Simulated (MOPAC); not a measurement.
# PM7 run of C7H12 (1-methylbicyclo[3.1.0]hexane), part 2 of 2

MOPAC 23.2.5.

## Step 3: The doublet cation: the energy at PM7

Input file mol.mop:

```
PM7 CHARGE=1 1SCF DISP AUX(PRECISION=6) T=10M THREADS=1
C7H12 energy

C -1.948415 1 0.709865 1 0.636463 1
C -0.553870 1 0.211108 1 0.419167 1
C -0.414403 1 -1.236422 1 -0.026297 1
C 0.903984 1 -1.320836 1 -0.832412 1
C 1.350714 1 0.125784 1 -1.158575 1
C 0.529969 1 1.037103 1 -0.267026 1
C 0.597886 1 0.784465 1 1.226032 1
H -2.456139 1 0.135525 1 1.423198 1
H -1.968162 1 1.764583 1 0.939460 1
H -2.550716 1 0.624836 1 -0.278241 1
H -0.403849 1 -1.922607 1 0.835547 1
H -1.273004 1 -1.533560 1 -0.652239 1
H 1.679877 1 -1.837053 1 -0.244338 1
H 0.767274 1 -1.908313 1 -1.752296 1
H 2.431553 1 0.259218 1 -0.988965 1
H 1.168174 1 0.359721 1 -2.221528 1
H 0.356215 1 2.040744 1 -0.636679 1
H 1.357057 1 0.122278 1 1.628017 1
H 0.413171 1 1.602718 1 1.912786 1
```

Launch:

```
$ mopac mol.mop
```

mol.out:

```text
MOPAC v23.2.5
PM7 CALCULATION RESULTS

 *  PM7        - The PM7 Hamiltonian to be used
 *
 *
 *
 *                 CHARGE ON SYSTEM = +1
 *
 *
 *
 *  1SCF       - DO 1 SCF AND THEN STOP
 *  THREADS=1  - MULTI-THREADING NOT USED
 *  AUX        - OUTPUT AUXILIARY INFORMATION
 *  DISP       - PRINT DISPERSION AND HYDROGEN BOND ENERGIES
PM7 CHARGE=1 1SCF DISP AUX(PRECISION=6) T=10M THREADS=1
 C7H12 energy

   ATOM   CHEMICAL          X               Y               Z
  NUMBER   SYMBOL      (ANGSTROMS)     (ANGSTROMS)     (ANGSTROMS)

     1       C         -1.94841500  *   0.70986500  *   0.63646300  *
     2       C         -0.55387000  *   0.21110800  *   0.41916700  *
     3       C         -0.41440300  *  -1.23642200  *  -0.02629700  *
     4       C          0.90398400  *  -1.32083600  *  -0.83241200  *
     5       C          1.35071400  *   0.12578400  *  -1.15857500  *
     6       C          0.52996900  *   1.03710300  *  -0.26702600  *
     7       C          0.59788600  *   0.78446500  *   1.22603200  *
     8       H         -2.45613900  *   0.13552500  *   1.42319800  *
     9       H         -1.96816200  *   1.76458300  *   0.93946000  *
    10       H         -2.55071600  *   0.62483600  *  -0.27824100  *
    11       H         -0.40384900  *  -1.92260700  *   0.83554700  *
    12       H         -1.27300400  *  -1.53356000  *  -0.65223900  *
    13       H          1.67987700  *  -1.83705300  *  -0.24433800  *
    14       H          0.76727400  *  -1.90831300  *  -1.75229600  *
    15       H          2.43155300  *   0.25921800  *  -0.98896500  *
    16       H          1.16817400  *   0.35972100  *  -2.22152800  *
    17       H          0.35621500  *   2.04074400  *  -0.63667900  *
    18       H          1.35705700  *   0.12227800  *   1.62801700  *
    19       H          0.41317100  *   1.60271800  *   1.91278600  *

          CARTESIAN COORDINATES

    NO.       ATOM           X           Y           Z

     1         C         -1.9484      0.7099      0.6365
     2         C         -0.5539      0.2111      0.4192
     3         C         -0.4144     -1.2364     -0.0263
     4         C          0.9040     -1.3208     -0.8324
     5         C          1.3507      0.1258     -1.1586
     6         C          0.5300      1.0371     -0.2670
     7         C          0.5979      0.7845      1.2260
     8         H         -2.4561      0.1355      1.4232
     9         H         -1.9682      1.7646      0.9395
    10         H         -2.5507      0.6248     -0.2782
    11         H         -0.4038     -1.9226      0.8355
    12         H         -1.2730     -1.5336     -0.6522
    13         H          1.6799     -1.8371     -0.2443
    14         H          0.7673     -1.9083     -1.7523
    15         H          2.4316      0.2592     -0.9890
    16         H          1.1682      0.3597     -2.2215
    17         H          0.3562      2.0407     -0.6367
    18         H          1.3571      0.1223      1.6280
    19         H          0.4132      1.6027      1.9128

           Empirical Formula: C7 H12  =    19 atoms

      MOLECULAR POINT GROUP   :   C1

          UHF CALCULATION, NO. OF ALPHA ELECTRONS =   20
                           NO. OF BETA  ELECTRONS =   19

 -------------------------------------------------------------------------------
 PM7 CHARGE=1 1SCF DISP AUX(PRECISION=6) T=10M THREADS=1
 C7H12 energy

     1SCF WAS SPECIFIED, SO BFGS WAS NOT USED
     SCF FIELD WAS ACHIEVED

                              PM7 CALCULATION

          FINAL HEAT OF FORMATION =        222.50203 KCAL/MOL =     930.94848 KJ/MOL

          TOTAL ENERGY            =     -23336.30203 KCAL/MOL = ELECTRONIC ENERGY + CORE-CORE REPULSION
          ENERGY OF ATOMS         =      23560.08284 KCAL/MOL
                              SUM =        223.78080 KCAL/MOL
          DISPERSION ENERGY       =         -1.27878 KCAL/MOL
                              SUM =        222.50203 KCAL/MOL = FINAL HEAT OF FORMATION

          TOTAL ENERGY            =      -1011.95783 EV
          ELECTRONIC ENERGY       =      -5151.59671 EV
          CORE-CORE REPULSION     =       4139.63888 EV
          COSMO AREA              =        146.91 SQUARE ANGSTROMS
          COSMO VOLUME            =        144.15 CUBIC ANGSTROMS

          IONIZATION POTENTIAL    =         16.040875 EV
          ALPHA SOMO LUMO (EV)    =        -16.041 -4.028
          BETA  SOMO LUMO (EV)    =        -16.206 -9.071
          NO. OF ALPHA ELECTRONS  =         20
          NO. OF BETA  ELECTRONS  =         19
          MOLECULAR WEIGHT        =         96.1718         POINT GROUP:  C1

          MOLECULAR DIMENSIONS (Angstroms)

            Atom       Atom       Distance
            H    15    H     8     5.45191
            H    19    H    14     4.73584
            H    17    H    11     3.33705

          SCF CALCULATIONS        =          1

          WALL-CLOCK TIME         =      0.023 SECONDS
          COMPUTATION TIME        =      0.027 SECONDS

   ATOM   CHEMICAL          X               Y               Z
  NUMBER   SYMBOL      (ANGSTROMS)     (ANGSTROMS)     (ANGSTROMS)

     1       C         -1.94841500  *   0.70986500  *   0.63646300  *
     2       C         -0.55387000  *   0.21110800  *   0.41916700  *
     3       C         -0.41440300  *  -1.23642200  *  -0.02629700  *
     4       C          0.90398400  *  -1.32083600  *  -0.83241200  *
     5       C          1.35071400  *   0.12578400  *  -1.15857500  *
     6       C          0.52996900  *   1.03710300  *  -0.26702600  *
     7       C          0.59788600  *   0.78446500  *   1.22603200  *
     8       H         -2.45613900  *   0.13552500  *   1.42319800  *
     9       H         -1.96816200  *   1.76458300  *   0.93946000  *
    10       H         -2.55071600  *   0.62483600  *  -0.27824100  *
    11       H         -0.40384900  *  -1.92260700  *   0.83554700  *
    12       H         -1.27300400  *  -1.53356000  *  -0.65223900  *
    13       H          1.67987700  *  -1.83705300  *  -0.24433800  *
    14       H          0.76727400  *  -1.90831300  *  -1.75229600  *
    15       H          2.43155300  *   0.25921800  *  -0.98896500  *
    16       H          1.16817400  *   0.35972100  *  -2.22152800  *
    17       H          0.35621500  *   2.04074400  *  -0.63667900  *
    18       H          1.35705700  *   0.12227800  *   1.62801700  *
    19       H          0.41317100  *   1.60271800  *   1.91278600  *

                             CARTESIAN COORDINATES

   1    C       -1.948415000     0.709865000     0.636463000
   2    C       -0.553870000     0.211108000     0.419167000
   3    C       -0.414403000    -1.236422000    -0.026297000
   4    C        0.903984000    -1.320836000    -0.832412000
   5    C        1.350714000     0.125784000    -1.158575000
   6    C        0.529969000     1.037103000    -0.267026000
   7    C        0.597886000     0.784465000     1.226032000
   8    H       -2.456139000     0.135525000     1.423198000
   9    H       -1.968162000     1.764583000     0.939460000
  10    H       -2.550716000     0.624836000    -0.278241000
  11    H       -0.403849000    -1.922607000     0.835547000
  12    H       -1.273004000    -1.533560000    -0.652239000
  13    H        1.679877000    -1.837053000    -0.244338000
  14    H        0.767274000    -1.908313000    -1.752296000
  15    H        2.431553000     0.259218000    -0.988965000
  16    H        1.168174000     0.359721000    -2.221528000
  17    H        0.356215000     2.040744000    -0.636679000
  18    H        1.357057000     0.122278000     1.628017000
  19    H        0.413171000     1.602718000     1.912786000

           Empirical Formula: C7 H12  =    19 atoms

      MOLECULAR POINT GROUP   :   C1

          ALPHA EIGENVALUES
 -38.21891 -32.36274 -31.40932 -29.08330 -26.70154 -24.68913 -24.15731 -22.20461
 -21.28790 -20.27074 -19.87927 -19.32121 -18.93655 -18.69856 -17.95815 -17.49955
 -17.12973 -17.07848 -16.65505 -16.04087  -4.02790  -2.58418  -2.22966  -2.08745
  -1.67051  -1.37588  -1.07729  -0.51947   0.10201   0.44446   0.54023   0.62447
   0.67340   0.73359   1.03933   1.33044   1.41993   1.57080   1.82341   1.99661

           BETA EIGENVALUES
 -38.00851 -32.27380 -31.30269 -28.98506 -26.51987 -24.44724 -23.86499 -22.09871
 -20.94517 -20.14357 -19.66576 -19.07083 -18.72359 -18.62256 -17.84012 -17.39653
 -17.04482 -16.61070 -16.20632  -9.07121  -3.38919  -2.52475  -2.10043  -1.83268
  -1.52429  -1.29261  -1.01906  -0.47062   0.16452   0.50693   0.60267   0.69770
   0.70576   0.78725   1.04192   1.36699   1.44731   1.59686   1.85019   2.00444

              NET ATOMIC CHARGES AND DIPOLE CONTRIBUTIONS

  ATOM NO.   TYPE          CHARGE      No. of ELECS.   s-Pop       p-Pop
    1          C          -0.474831        4.4748     1.06087     3.41396
    2          C           0.175311        3.8247     1.10912     2.71557
    3          C          -0.305416        4.3054     1.07646     3.22896
    4          C          -0.259896        4.2599     1.06662     3.19328
    5          C          -0.290306        4.2903     1.07232     3.21799
    6          C           0.004557        3.9954     1.11352     2.88193
    7          C          -0.289473        4.2895     1.07932     3.21015
    8          H           0.227591        0.7724     0.77241
    9          H           0.193708        0.8063     0.80629
   10          H           0.210606        0.7894     0.78939
   11          H           0.212522        0.7875     0.78748
   12          H           0.197447        0.8026     0.80255
   13          H           0.173369        0.8266     0.82663
   14          H           0.186143        0.8139     0.81386
   15          H           0.212468        0.7875     0.78753
   16          H           0.191203        0.8088     0.80880
   17          H           0.203599        0.7964     0.79640
   18          H           0.219437        0.7806     0.78056
   19          H           0.211961        0.7880     0.78804
 DIPOLE           X         Y         Z       TOTAL
 POINT-CHG.    -0.379     0.726     0.491     0.955
 HYBRID        -0.268     0.185     0.014     0.326
 SUM           -0.647     0.911     0.505     1.227

          ATOMIC ORBITAL ELECTRON POPULATIONS

     Atom    s        px        py        pz
    1  C   1.06087   1.01749   1.19915   1.19732
    2  C   1.10912   0.95471   0.95925   0.80161
    3  C   1.07646   1.10799   0.98388   1.13709
    4  C   1.06662   1.03277   1.02076   1.13975
    5  C   1.07232   1.10434   0.99104   1.12261
    6  C   1.11352   0.83259   1.05654   0.99280
    7  C   1.07932   1.05104   1.18257   0.97655
    8  H   0.77241
    9  H   0.80629
   10  H   0.78939
   11  H   0.78748
   12  H   0.80255
   13  H   0.82663
   14  H   0.81386
   15  H   0.78753
   16  H   0.80880
   17  H   0.79640
   18  H   0.78056
   19  H   0.78804

                    (SZ)    =    0.500000
                    (S**2)  =    0.756308

          ATOMIC ORBITAL SPIN POPULATIONS

    Atom   Total    s     px     py     pz
         Atomic
    1  C  0.0139 -0.003 -0.011  0.002  0.025
    2  C  0.3768  0.003  0.003  0.054  0.316
    3  C  0.0103 -0.003  0.001  0.000  0.011
    4  C  0.0179  0.004 -0.000  0.008  0.007
    5  C  0.0090 -0.002  0.022 -0.006 -0.004
    6  C  0.3504  0.006  0.261  0.065  0.019
    7  C  0.0630  0.004  0.037 -0.007  0.029
    8  H  0.0331  0.033
    9  H  0.0003  0.000
   10  H  0.0191  0.019
   11  H  0.0340  0.034
   12  H  0.0125  0.013
   13  H  0.0024  0.002
   14  H  0.0045  0.005
   15  H  0.0311  0.031
   16  H  0.0049  0.005
   17  H -0.0030 -0.003
   18  H  0.0141  0.014
   19  H  0.0054  0.005

 *                    *
 * JOB ENDED NORMALLY *
 *                    *

 TOTAL JOB TIME:             0.04 SECONDS

 == MOPAC DONE ==
```

It took 0.06 s on 1 thread of Arm Neoverse N1, shared host.

## Step 4: Results

What follows sums up all 2 parts.

At PM7:

| quantity | value |
| --- | --- |
| run 2, PM7: heat of formation | 1.4 kcal/mol |
| run 2, PM7: lowest harmonic wavenumber | 102 cm⁻¹ |
| run 2, PM7: highest harmonic wavenumber | 2792 cm⁻¹ |
| run 2, PM7: zero-point energy | 426.3 kJ/mol |
| doublet cation: total energy | -37.18876 Eh |
| doublet cation: HOMO energy (over α and β) | -16.04 eV |
| doublet cation: LUMO energy (over α and β) | -9.07 eV |
| doublet cation: dispersion energy | -5.35 kJ/mol |
| doublet cation: heat of formation | 222.5 kcal/mol |
| doublet cation: ⟨S²⟩ | 0.756 |
| vertical ionisation energy (to the doublet cation) | 9.586 eV |

In words: The vertical ionisation energy comes to 9.59 eV (925 kJ/mol). All 51 modes (run 2, PM7) are real, so the shape is a minimum at this level.
